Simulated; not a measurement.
This script for energies of removing a hydrogen of C₂H₆O₂Si, SMILES CC(=O)O[SiH3] with the program's Python interface holds a mistake.

The script, `c2h6o2si.py`:
```python
'''Cost of removing each kind of hydrogen from C2H6O2Si, fragments frozen.'''

from dataclasses import dataclass

import dft as az


@dataclass(frozen=True)
class Settings:
    basis_set: str = 'cc-pVDZX'
    functional: str = 'r2scan'


cfg = Settings()


def total_energy(molecule, charge=0, unpaired=0):
    calc = (
        molecule.calculation()
        .basis(gaussian=cfg.basis_set)  # the orbital basis, by name
        .functional(cfg.functional)
    )
    if charge:
        calc = calc.charge(charge)
    if unpaired:
        calc = calc.spin('collinear', total=unpaired)
    return calc.run(threads=1).report['free_energy_ev']

def without(molecule, index):
    rest = az.Crystal.molecule()
    for i, site in enumerate(molecule.cartesian_sites):
        if i != index:
            rest = rest.atom(site.symbol, site.position_ang)
    return rest

geometry_ang = [
    ('C', (0.0682, -1.6571, 1.1262)),
    ('C', (0.1269, -0.7325, -0.0945)),
    ('O', (0.4008, -1.1349, -1.2205)),
    ('O', (-0.078, 0.5616, 0.2417)),
    ('Si', (-0.1232, 1.787, -0.8643)),
    ('H', (0.7362, -1.276, 1.8736)),
    ('H', (0.2762, -2.6415, 0.8362)),
    ('H', (-0.9613, -1.5607, 1.5)),
    ('H', (-0.4778, 3.0671, -0.0984)),
    ('H', (1.2393, 1.9605, -1.3873)),
    ('H', (-1.1419, 1.5695, -1.892)),
]
c2h6o2si = az.Crystal.molecule()
for symbol, xyz in geometry_ang:
    c2h6o2si = c2h6o2si.atom(symbol, xyz)

whole = total_energy(c2h6o2si, 0)
hydrogen = total_energy(az.Crystal.molecule().atom('H', (0, 0, 0)), 0, 1)
print(f'E(molecule) = {whole:.5f} eV, E(H) = {hydrogen:.5f} eV')
for index in [7, 10]:
    radical = total_energy(without(c2h6o2si, index), 0, 1)
    print(f'H{index}: homolysis {(radical + hydrogen - whole):.3f} eV')
```

```console
$ python c2h6o2si.py
Traceback (most recent call last):
  File "c2h6o2si.py", line 53, in <module>
    whole = total_energy(c2h6o2si, 0)
  File "c2h6o2si.py", line 27, in total_energy
    return calc.run(threads=1).report['free_energy_ev']
           ~~~~~~~~^^^^^^^^^^^
  ...
dft.GaussianBasisError: pseudopotentials/gaussian/cc-pvdzx.bse can't be read: No such file or directory (os error 2)
```
(Library frames cut from the traceback.)

Find the fault and give the corrected script.

The fault: the library has no basis set of that name. The change:

Script `c2h6o2si.py`:
```python
'''Cost of removing each kind of hydrogen from C2H6O2Si, fragments frozen.'''

from dataclasses import dataclass

import dft as az


@dataclass(frozen=True)
class Settings:
    basis_set: str = 'cc-pVDZ'
    functional: str = 'r2scan'


cfg = Settings()


def total_energy(molecule, charge=0, unpaired=0):
    calc = (
        molecule.calculation()
        .basis(gaussian=cfg.basis_set)  # the orbital basis, by name
        .functional(cfg.functional)
    )
    if charge:
        calc = calc.charge(charge)
    if unpaired:
        calc = calc.spin('collinear', total=unpaired)
    return calc.run(threads=1).report['free_energy_ev']

def without(molecule, index):
    rest = az.Crystal.molecule()
    for i, site in enumerate(molecule.cartesian_sites):
        if i != index:
            rest = rest.atom(site.symbol, site.position_ang)
    return rest

geometry_ang = [
    ('C', (0.0682, -1.6571, 1.1262)),
    ('C', (0.1269, -0.7325, -0.0945)),
    ('O', (0.4008, -1.1349, -1.2205)),
    ('O', (-0.078, 0.5616, 0.2417)),
    ('Si', (-0.1232, 1.787, -0.8643)),
    ('H', (0.7362, -1.276, 1.8736)),
    ('H', (0.2762, -2.6415, 0.8362)),
    ('H', (-0.9613, -1.5607, 1.5)),
    ('H', (-0.4778, 3.0671, -0.0984)),
    ('H', (1.2393, 1.9605, -1.3873)),
    ('H', (-1.1419, 1.5695, -1.892)),
]
c2h6o2si = az.Crystal.molecule()
for symbol, xyz in geometry_ang:
    c2h6o2si = c2h6o2si.atom(symbol, xyz)

whole = total_energy(c2h6o2si, 0)
hydrogen = total_energy(az.Crystal.molecule().atom('H', (0, 0, 0)), 0, 1)
print(f'E(molecule) = {whole:.5f} eV, E(H) = {hydrogen:.5f} eV')
for index in [7, 10]:
    radical = total_energy(without(c2h6o2si, index), 0, 1)
    print(f'H{index}: homolysis {(radical + hydrogen - whole):.3f} eV')
```

After the fix:

Running `python c2h6o2si.py` prints:
```text
E(molecule) = -14140.64521 eV, E(H) = -13.58415 eV
H7: homolysis 4.693 eV
H10: homolysis 3.973 eV
```

Total energies depend on the basis set; only differences at equal settings carry meaning. The geometry is a force-field or estimated start, not a minimum of this method, and the basis set is short of its limit. All parts are taken at fixed geometry, without zero-point energy. Wall time of the script: 26 s on 1 thread of Arm Neoverse V2, on a shared host, peak memory 0.27 GiB.
